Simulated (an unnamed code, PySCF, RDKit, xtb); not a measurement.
# Isomers of AlSi2H6OF3, a sample narrowed down

Which of a sample of isomers of AlSi2H6OF3 is the most stable in the gas at 298.15 K, and what are its properties? The sample is small against all isomers, and the most stable one of this formula need not be in it.

Plan: many cheap relaxations first (GFN2-xTB), then density-functional screening, relaxation at PBE0-D4/def2-SVP, vibrations (at GFN2-xTB) and a final energy. The numbers are computed, not measured.

1 further run of the same task is left out (set aside as unsound or not needed).

## Step 1: Possible bonding patterns

Isomers were drawn by moving bonds and hydrogen atoms under normal valences; this is a sample, not all of them. O–O, O–halogen and N–halogen bonds and N–N–N chains are not drawn. That gives 12 candidates. 16 further drawn patterns joined in a later round (c877, c413, c181, c092, c233, c973, c544, c970 and others).

| label | SMILES | spin |
| --- | --- | --- |
| c098 | [OH2+][SiH2][Si@H](F)[AlH-]([F])[F] | singlet |
| c126 | [F][AlH2-][Si@H](F)[OH+][SiH2]F | singlet |
| c171 | [F][Al-]([F])([F])[OH+][SiH2][SiH3] | singlet |
| c261 | [OH2+][Si@](F)([SiH3])[AlH-]([F])[F] | singlet |
| c264 | [OH2+][SiH2][SiH2][Al-]([F])([F])[F] | singlet |
| c362 | [F][AlH-]([F])[Si@H](F)[OH+][SiH3] | singlet |
| c504 | F[SiH2][O+]([SiH3])[AlH-]([F])[F] | singlet |
| c515 | [F][Al-]([F])([F])[SiH2][OH+][SiH3] | singlet |
| c655 | [OH2+][Si@H]([SiH2]F)[AlH-]([F])[F] | singlet |
| c912 | F[SiH2][SiH2][OH+][AlH-]([F])[F] | singlet |
| c988 | [F][AlH-]([F])[OH+][Si@H](F)[SiH3] | singlet |
| c992 | [F][Al-]([F])([F])[O+]([SiH3])[SiH3] | singlet |

Candidates are built by distance geometry, with a force field where one applies, in up to four conformers (letters a to d).

## Step 2: Cheap relaxation of all starts

All 68 starts are relaxed the same way. One of them, c096b (drawn by moving bonds of c912c, generation 2, embedded by distance geometry and UFF), in full:

The input, start.xyz:

```xyz
13
c096b
Al    -1.840791    -0.708613    -0.670186
F     -0.494214    -1.154805    -1.778943
F     -2.566293    -2.203094     0.033546
F     -0.036068     2.880323    -1.060319
O     -3.120827     0.146582    -1.696858
Si    -1.137478     0.667855     1.005385
Si    -1.062437     2.819841     0.251672
H     -2.688505     0.885908    -2.128422
H     -3.327200    -0.470570    -2.421914
H      0.261453     0.296624     1.444037
H     -2.020277     0.625713     2.154716
H     -2.428299     3.135857    -0.166538
H     -0.573551     3.701494     1.328677
```

Launch:

```bash
$ xtb start.xyz --gfn 2 --opt
```

Log, cut to the lines that bear on the results:

```text
* xtb version 6.7.1
[...]
          :  # basis functions                  52          :
[...]
          :  # electrons                        44          :
[...]
          :  Hamiltonian                  GFN2-xTB          :
[...]
          :  net charge                          0          :
          :  unpaired electrons                  0          :
[...]
   *** convergence criteria satisfied after 14 iterations ***
[...]
   *** GEOMETRY OPTIMIZATION CONVERGED AFTER 46 ITERATIONS ***
[...]
   *** convergence criteria satisfied after 3 iterations ***
[...]
         ::                     SUMMARY                     ::
         :::::::::::::::::::::::::::::::::::::::::::::::::::::
         :: total energy             -26.113898086730 Eh    ::
         :: gradient norm              0.000551814581 Eh/a0 ::
         :: HOMO-LUMO gap              3.755311085155 eV    ::
         ::.................................................::
         :: SCC energy               -26.225885534378 Eh    ::
         :: -> isotropic ES            0.115444253503 Eh    ::
         :: -> anisotropic ES          0.003773302511 Eh    ::
         :: -> anisotropic XC         -0.001864234187 Eh    ::
         :: -> dispersion             -0.008602870525 Eh    ::
         :: repulsion energy           0.111987447648 Eh    ::
         :: add. restraining           0.000000000000 Eh    ::
         :: total charge              -0.000000000000 e     ::
         :::::::::::::::::::::::::::::::::::::::::::::::::::::
[...]
        22        2.0000           -0.3576125              -9.7311 (HOMO)
        23                         -0.2196074              -5.9758 (LUMO)
[...]
          | TOTAL ENERGY              -26.113898086730 Eh   |
          | GRADIENT NORM               0.000551814581 Eh/α |
          | HOMO-LUMO GAP               3.755311085155 eV   |
           -------------------------------------------------
[...]
```

Hardware: 2 threads of Intel Xeon 6975P-C (Granite Rapids), shared host.

## Step 3: Distinct minima at GFN2-xTB

68 of the 68 relaxations converged; the search merged 9 into others by its test of bonds and energy. 59 distinct structures remain, the lowest 22 here:

| label | start | SMILES after | spin | energy (kcal/mol) |
| --- | --- | --- | --- | --- |
| c992b | drawn | [F][Al-]([F])([F])[O+]([SiH3])[SiH3] | singlet | 0.0 |
| c504c | drawn | F[SiH2][O+]([SiH3])[AlH-]([F])[F] | singlet | 0.3 |
| c504d | drawn | F[SiH2][O+]([SiH3])[AlH-]([F])[F] | singlet | 1.4 |
| c877a | drawn | [F][AlH2-][O+]([SiH2]F)[SiH2]F | singlet | 14.2 |
| c877b | drawn | [F][AlH2-][O+]([SiH2]F)[SiH2]F | singlet | 14.6 |
| c233b | drawn | [F][AlH2-][O+]([SiH3])[SiH](F)F | singlet | 19.5 |
| c233a | drawn | [F][AlH2]1[O]([SiH3])[SiH]1([F])[F] ‡ | singlet | 19.6 |
| c230b | drawn | F[SiH2][O+]([AlH3-])[SiH](F)F | singlet | 39.8 |
| c912c | drawn | F[SiH2][SiH2][OH+][AlH-]([F])[F] | singlet | 40.6 |
| c912b | drawn | F[SiH2][SiH2][OH+][AlH-]([F])[F] | singlet | 40.8 |
| c230a | drawn | F[SiH2][O+]([AlH3-])[SiH](F)F | singlet | 40.8 |
| c912d | drawn | F[SiH2][SiH2][OH+][AlH-]([F])[F] | singlet | 41.2 |
| c912a | drawn | F[SiH2][SiH2][OH+][AlH-]([F])[F] | singlet | 41.3 |
| c171a | drawn | [F][Al-]([F])([F])[OH+][SiH2][SiH3] | singlet | 42.2 |
| c988d | drawn | [F][AlH-]([F])[OH+][Si@H](F)[SiH3] | singlet | 43.2 |
| c988a | drawn | [F][AlH-]([F])[OH+][Si@H](F)[SiH3] | singlet | 43.3 |
| c171b | drawn | [F][Al-]([F])([F])[OH+][SiH2][SiH3] | singlet | 43.6 |
| c988c | drawn | [F][AlH-]([F])[OH+][Si@H](F)[SiH3] | singlet | 43.7 |
| c988b | drawn | [F][AlH-]([F])[OH+][Si@H](F)[SiH3] | singlet | 45.6 |
| c970b | drawn | F[SiH2][Al-]([F])([F])[OH+][SiH3] | singlet | 45.7 |
| c970a | drawn | F[SiH2][Al-]([F])([F])[OH+][SiH3] | singlet | 45.7 |
| c515c | drawn | [F][Al-]([F])([F])[SiH2][OH+][SiH3] | singlet | 46.0 |

‡ marks the bonded skeleton alone, with all bonds drawn single: no Lewis structure was assigned that passes a check against the bond lengths.

## Step 4: Second filter: single points

A choice of the minima (the low ones first, few conformers of a pattern, up to a cap) and the lowest that fell apart get a single point at r2SCAN-D4/def2-SVP on the tight-binding geometry, and one at HF/STO-3G for comparison. Some singlets are also tried as triplets at the same geometry (label ending in t). The first, c992b:

The input, input.yaml:

```yaml
crystal:
  periodic: [false, false, false]
  atoms:
    - {symbol: Al, position_ang: [-2.028047, -0.720386, -1.350373]}
    - {symbol: F, position_ang: [-1.545565, 0.145162, -2.670061]}
    - {symbol: F, position_ang: [-1.961688, -2.365431, -1.477346]}
    - {symbol: F, position_ang: [-3.298698, -0.093066, -0.504654]}
    - {symbol: O, position_ang: [-0.576944, -0.457173, -0.147017]}
    - {symbol: Si, position_ang: [-1.013376, -0.513781, 1.477252]}
    - {symbol: Si, position_ang: [0.914556, -0.264148, -0.901332]}
    - {symbol: H, position_ang: [0.257312, -0.778492, 2.146860]}
    - {symbol: H, position_ang: [-1.953850, -1.616590, 1.591362]}
    - {symbol: H, position_ang: [-1.529239, 0.815757, 1.772175]}
    - {symbol: H, position_ang: [0.929456, -1.226344, -1.992396]}
    - {symbol: H, position_ang: [0.964459, 1.143230, -1.274087]}
    - {symbol: H, position_ang: [1.862382, -0.593695, 0.160715]}
basis:
  gaussian:
    orbitals: def2-SVP
magnetization:
  spin_polarized: false
  initial_magnetization: 0
hamiltonian:
  xc: {name: r2SCAN}
  dispersion: d4
scf:
  lower_state_search: "off"
output: {orbitals: {seedname: orbitals}}
```

Launch:

```bash
$ dft run input.yaml --threads 2 --pin off --max-ram 6090MiB --events-out events.jsonl --progress --plain --runs-dir runs
```

Log, cut to the lines that bear on the results:

```text
Warning: RAYON_NUM_THREADS=2 ignored (pool sized by the plan → 2); use --threads N
Functional definition: r2SCAN
  name "r2SCAN"
[...]
1520 factors; their error is unknown
[...]
mean field -32634.50822944 eV, -1199.2960569678 hartree, gradient 7.2e-6 eV, S^2 0.000000; 0 other end points of the search recorded, 0 dependent functions left out
reference -32634.50824380 eV, -1199.2960574955 hartree; 41, 41 occupied and 99, 99 virtual orbitals, 1520 factors
Total energy: -32634.59757870 eV, -1199.2993404926 hartree
Checks for a lower state left out: stability, starts, cluster_reference, orbital_swaps, neighbouring_geometries, increment
```

Wall time 1.5 s (2 threads of Intel Xeon 6975P-C (Granite Rapids), shared host); peak memory 0.2 GiB.

Relative energies in kcal/mol, each column from its lowest structure that stays in one piece:

| label | SMILES | spin | GFN2-xTB | HF/STO-3G | r2SCAN-D4/def2-SVP |
| --- | --- | --- | --- | --- | --- |
| c992b | [F][Al-]([F])([F])[O+]([SiH3])[SiH3] | singlet | 0.0 | 0.0 | 0.0 |
| c504c | F[SiH2][O+]([SiH3])[AlH-]([F])[F] | singlet | 0.3 | 17.6 | 14.0 |
| c504d | F[SiH2][O+]([SiH3])[AlH-]([F])[F] | singlet | 1.4 | 20.5 | 17.1 |
| c233b | [F][AlH2-][O+]([SiH3])[SiH](F)F | singlet | 19.5 | 34.6 | 29.3 |
| c877b | [F][AlH2-][O+]([SiH2]F)[SiH2]F | singlet | 14.6 | 37.6 | 31.5 |
| c233a | [F][AlH2]1[O]([SiH3])[SiH]1([F])[F] ‡ | singlet | 19.6 | 36.1 | 32.8 |
| c877a | [F][AlH2-][O+]([SiH2]F)[SiH2]F | singlet | 14.2 | 38.3 | 33.0 |
| c992bt | [F][Al-]([F])([F])[O+]([SiH3])[SiH3] | triplet | – | – | 156.6 |
| c504ct | F[SiH2][O+]([SiH3])[AlH-]([F])[F] | triplet | – | – | 172.8 |

‡ marks the bonded skeleton alone, with all bonds drawn single: no Lewis structure was assigned that passes a check against the bond lengths.

## Step 5: Starts that the search flagged

The search flagged some starts as rearranged, broken or without a Lewis structure after GFN2-xTB; these are relaxed at r2SCAN-D4/def2-SVP instead (label ending in r). The first, c261ar:

The input, input.yaml:

```yaml
crystal:
  periodic: [false, false, false]
  atoms:
    - symbol: Al
      position_ang: [0.169137, 1.361248, 0.339697]
    - symbol: F
      position_ang: [-2.814081, 0.044065, 0.622412]
    - symbol: F
      position_ang: [1.757398, 0.933876, -0.333186]
    - symbol: F
      position_ang: [-0.254715, 3.028696, -0.240715]
    - symbol: O
      position_ang: [-0.866772, -1.768099, -0.246665]
    - symbol: Si
      position_ang: [-1.462294, -0.162779, -0.384581]
    - symbol: Si
      position_ang: [-1.966491, 0.301256, -2.474444]
    - symbol: H
      position_ang: [-1.585005, -2.309426, -0.608087]
    - symbol: H
      position_ang: [-0.136296, -1.822291, -0.914642]
    - symbol: H
      position_ang: [-0.764100, 0.114784, -3.304363]
    - symbol: H
      position_ang: [-2.504249, 1.673743, -2.568457]
    - symbol: H
      position_ang: [-3.063240, -0.663115, -2.935470]
    - symbol: H
      position_ang: [0.282207, 1.356616, 1.928022]
basis:
  gaussian:
    orbitals: def2-SVP
magnetization:
  spin_polarized: false
  initial_magnetization: 0
hamiltonian:
  xc: r2scan
  dispersion: d4
scf:
  lower_state_search: "off"
relax:
  f_tol: 0.01
output: {orbitals: {seedname: orbitals}}
```

Launch:

```bash
$ dft run input.yaml --threads 2 --pin off --max-ram 6090MiB --events-out events.jsonl --progress --plain --runs-dir runs
```

Log, cut to the lines that bear on the results:

```text
Warning: RAYON_NUM_THREADS=2 ignored (pool sized by the plan → 2); use --threads N
[...]
[... 2 set-up lines as earlier in the session ...]
[...]
1520 factors; their error is unknown
[...]
mean field -32628.77978563 eV, -1199.0855405407 hartree, gradient 8.2e-6 eV, S^2 0.000000; 0 other end points of the search recorded, 0 dependent functions left out
[...]
reference -32628.77980045 eV, -1199.0855410854 hartree; 41, 41 occupied and 99, 99 virtual orbitals, 1520 factors
[...]
Atom 9 at    -1.308183     0.730516    -3.565310 Å, force    -0.003098    -0.001714    -0.001307 eV/Å
Atom 10 at    -3.525638     1.398557    -2.787386 Å, force     0.009509    -0.008847     0.004032 eV/Å
Atom 11 at    -2.984167    -0.959753    -3.076988 Å, force     0.002777     0.005154     0.002064 eV/Å
Atom 12 at     0.303365     1.852719     2.118044 Å, force    -0.001367    -0.000881     0.002917 eV/Å
Dipole moment:    -0.321478    -0.843357    -0.512839 e Å
Checks for a lower state left out: stability, starts, cluster_reference, orbital_swaps, neighbouring_geometries, increment
```

It took 53 s on 2 threads of Intel Xeon 6975P-C (Granite Rapids), shared host; peak memory 0.21 GiB.

Energies at r2SCAN-D4/def2-SVP after that relaxation, from the lowest structure of the screen (which was not relaxed at this level):

| label | SMILES | spin | energy (kcal/mol) |
| --- | --- | --- | --- |
| c261ar | [OH2+][Si@](F)([SiH3])[AlH-]([F])[F] | singlet | 70.1 |
| c655ar | [OH2+][Si@H]([SiH2]F)[AlH-]([F])[F] | singlet | 69.7 |

## Step 6: Refinement at PBE0-D4/def2-SVP

3 candidates are relaxed at PBE0-D4/def2-SVP (chosen among the lowest in one piece). The first, c992b:

The input, input.yaml:

```yaml
crystal:
  periodic: [false, false, false]
  atoms:
    - {symbol: Al, position_ang: [-2.028047, -0.720386, -1.350373]}
    - {symbol: F, position_ang: [-1.545565, 0.145162, -2.670061]}
    - {symbol: F, position_ang: [-1.961688, -2.365431, -1.477346]}
    - {symbol: F, position_ang: [-3.298698, -0.093066, -0.504654]}
    - {symbol: O, position_ang: [-0.576944, -0.457173, -0.147017]}
    - {symbol: Si, position_ang: [-1.013376, -0.513781, 1.477252]}
    - {symbol: Si, position_ang: [0.914556, -0.264148, -0.901332]}
    - {symbol: H, position_ang: [0.257312, -0.778492, 2.146860]}
    - {symbol: H, position_ang: [-1.953850, -1.616590, 1.591362]}
    - {symbol: H, position_ang: [-1.529239, 0.815757, 1.772175]}
    - {symbol: H, position_ang: [0.929456, -1.226344, -1.992396]}
    - {symbol: H, position_ang: [0.964459, 1.143230, -1.274087]}
    - {symbol: H, position_ang: [1.862382, -0.593695, 0.160715]}
basis:
  gaussian:
    orbitals: def2-SVP
magnetization:
  spin_polarized: false
hamiltonian:
  xc: {name: PBE0}
  dispersion: d4
scf:
  lower_state_search: "off"
relax:
  f_tol: 0.006
```

Launch:

```bash
$ dft run input.yaml --threads 2 --pin off --max-ram 6090MiB --events-out events.jsonl --progress --plain --runs-dir runs
```

Log:

```text
Warning: RAYON_NUM_THREADS=2 ignored (pool sized by the plan → 2); use --threads N
The last accepted step is kept in runs//last_step.txt (removed where the run ends without a failure and the disk answers)
Functional definition: PBE0
  name "PBE0"
  parameter a = 0.25
  parameter kappa = 0.804
  parameter beta = 0.06672455060314922
  exchange = (1 - a)*pbe_x(kappa = kappa, mu = beta*pi^2/3) + a*exact_x
  correlation = pbe_c(beta = beta)
these checks for a lower state are left out or cut short: stability, starts, cluster_reference, orbital_swaps, neighbouring_geometries, increment
1373 factors; integrals over basis functions are off by at most 5.9e-4 eV
mean field evaluation 1: about -32614.3472 eV, gradient 6.6e1 eV
mean field evaluation 2: about -32607.3975 eV, gradient 9.4e1 eV
mean field evaluation 4: about -32620.9939 eV, gradient 2.3e0 eV
mean field evaluation 8: about -32621.0267 eV, gradient 3.3e-2 eV
mean field evaluation 16: about -32621.0267 eV, gradient 2.8e-6 eV
mean field -32621.02665532 eV, -1198.8006182569 hartree, gradient 2.8e-6 eV, S^2 0.000000; 0 other end points of the search recorded, 0 dependent functions left out
the calculation of the forces begins
reference -32621.02669119 eV, -1198.8006195752 hartree; 41, 41 occupied and 99, 99 virtual orbitals, 1373 factors
relax step   1: F+E_penalty+E_count = -32621.33722370 eV  Δ(F+E_penalty+E_count) = +0.000e0 eV  max|allowed force component| = 1.016e0 eV/Å  Δτ_max = 0.0000 Å  (14 SCF iters, accepted)
these checks for a lower state are left out or cut short: stability, starts, cluster_reference, orbital_swaps, neighbouring_geometries, increment
1373 factors; integrals over basis functions are off by at most 6.3e-4 eV
mean field -32621.22891874 eV, -1198.8080513005 hartree, gradient 2.5e-6 eV, S^2 0.000000; 0 other end points of the search recorded, 0 dependent functions left out
the calculation of the forces begins
reference -32621.22895472 eV, -1198.8080526230 hartree; 41, 41 occupied and 99, 99 virtual orbitals, 1373 factors
relax step   2: F+E_penalty+E_count = -32621.53566650 eV  Δ(F+E_penalty+E_count) = -1.984e-1 eV  max|allowed force component| = 6.456e-1 eV/Å  Δτ_max = 0.1032 Å  (18 SCF iters, accepted)
these checks for a lower state are left out or cut short: stability, starts, cluster_reference, orbital_swaps, neighbouring_geometries, increment
1373 factors; integrals over basis functions are off by at most 6.6e-4 eV
mean field -32621.28015126 eV, -1198.8099340608 hartree, gradient 3.0e-6 eV, S^2 0.000000; 0 other end points of the search recorded, 0 dependent functions left out
the calculation of the forces begins
reference -32621.28018736 eV, -1198.8099353878 hartree; 41, 41 occupied and 99, 99 virtual orbitals, 1373 factors
relax step   3: F+E_penalty+E_count = -32621.58458217 eV  Δ(F+E_penalty+E_count) = -4.892e-2 eV  max|allowed force component| = 1.828e-1 eV/Å  Δτ_max = 0.1332 Å  (18 SCF iters, accepted)
[... 6 lines left out ...]
relax step   4: F+E_penalty+E_count = -32621.60006920 eV  Δ(F+E_penalty+E_count) = -1.549e-2 eV  max|allowed force component| = 1.084e-1 eV/Å  Δτ_max = 0.2000 Å  (18 SCF iters, accepted)
[... 5 lines left out ...]
relax step   5: F+E_penalty+E_count = -32621.60402492 eV  Δ(F+E_penalty+E_count) = -3.956e-3 eV  max|allowed force component| = 8.516e-2 eV/Å  Δτ_max = 0.0424 Å  (20 SCF iters, accepted)
[... 5 lines left out ...]
relax step   6: F+E_penalty+E_count = -32621.60414121 eV  Δ(F+E_penalty+E_count) = -1.163e-4 eV  max|allowed force component| = 9.746e-2 eV/Å  Δτ_max = 0.0180 Å  (20 SCF iters, accepted)
[... 5 lines left out ...]
relax step   7: F+E_penalty+E_count = -32621.60508090 eV  Δ(F+E_penalty+E_count) = -9.397e-4 eV  max|allowed force component| = 7.115e-3 eV/Å  Δτ_max = 0.0115 Å  (20 SCF iters, accepted)
these checks for a lower state are left out or cut short: stability, starts, cluster_reference, orbital_swaps, neighbouring_geometries, increment
1373 factors; integrals over basis functions are off by at most 7.0e-4 eV
mean field evaluation 64: about -32621.3006 eV, gradient 1.2e-6 eV
mean field -32621.30057477 eV, -1198.8106846110 hartree, gradient 1.2e-6 eV, S^2 0.000000; 0 other end points of the search recorded, 0 dependent functions left out
the calculation of the forces begins
reference -32621.30061110 eV, -1198.8106859463 hartree; 41, 41 occupied and 99, 99 virtual orbitals, 1373 factors
relax step   8: F+E_penalty+E_count = -32621.60514142 eV  Δ(F+E_penalty+E_count) = -6.051e-5 eV  max|allowed force component| = 3.118e-3 eV/Å  Δτ_max = 0.0061 Å  (13 SCF iters, accepted)
Total energy: -32621.60517775 eV, -1198.8218785642 hartree
Atom 0 at    -2.053221    -0.829852    -1.382938 Å, force     0.000328    -0.002042    -0.000049 eV/Å
Atom 1 at    -1.378296     0.110006    -2.594794 Å, force    -0.000491     0.000765     0.000366 eV/Å
Atom 2 at    -2.274771    -2.435868    -1.741037 Å, force    -0.001082    -0.001652    -0.000930 eV/Å
Atom 3 at    -3.186198    -0.138534    -0.360057 Å, force     0.000125     0.001057    -0.000492 eV/Å
Atom 4 at    -0.588104    -0.670817    -0.178529 Å, force     0.000569     0.003118     0.000940 eV/Å
Atom 5 at    -1.037094    -0.492942     1.494571 Å, force    -0.000164    -0.001199     0.000151 eV/Å
Atom 6 at     0.924362    -0.237653    -0.924694 Å, force     0.000214    -0.001113    -0.000509 eV/Å
Atom 7 at     0.227998    -0.748047     2.236427 Å, force     0.000455     0.000099     0.000317 eV/Å
Atom 8 at    -2.049318    -1.533833     1.778475 Å, force    -0.000328     0.001115    -0.000081 eV/Å
Atom 9 at    -1.502511     0.894915     1.724492 Å, force     0.000896    -0.000757    -0.000941 eV/Å
Atom 10 at     1.085739    -1.117270    -2.103227 Å, force    -0.000128     0.001105    -0.000084 eV/Å
Atom 11 at     0.910330     1.210669    -1.237662 Å, force    -0.000775    -0.000861     0.000821 eV/Å
Atom 12 at     1.941841    -0.535730     0.120072 Å, force     0.000382     0.000364     0.000492 eV/Å
Dipole moment:     0.796825     0.194306     0.666449 e Å
Checks for a lower state left out: stability, starts, cluster_reference, orbital_swaps, neighbouring_geometries, increment
```

Wall time 18 s (2 threads of Intel Xeon 6975P-C (Granite Rapids), shared host); peak memory 0.35 GiB.

Energy change by step (eV): 0.0000, -0.1984, -0.2474, -0.2628, -0.2668, -0.2669, -0.2679, -0.2679.

After the run. Bond lengths: Al1–F2 1.676 Å, Al1–F3 1.660 Å, Al1–F4 1.676 Å, Al1–O5 1.903 Å, O5–Si6 1.741 Å, O5–Si7 1.741 Å, Si6–H8 1.489 Å, Si6–H9 1.479 Å, Si6–H10 1.482 Å, Si7–H11 1.479 Å, Si7–H12 1.482 Å, Si7–H13 1.489 Å. Some angles: F2–Al1–F3 116.1°, F2–Al1–F4 118.8°, F2–Al1–O5 95.8°, F3–Al1–F4 116.1°, F3–Al1–O5 108.7°, F4–Al1–O5 95.7°, Al1–O5–Si6 114.7°, Al1–O5–Si7 114.7°, Si6–O5–Si7 127.6°, O5–Si6–H8 104.0°.

[end of part 1 of 3]
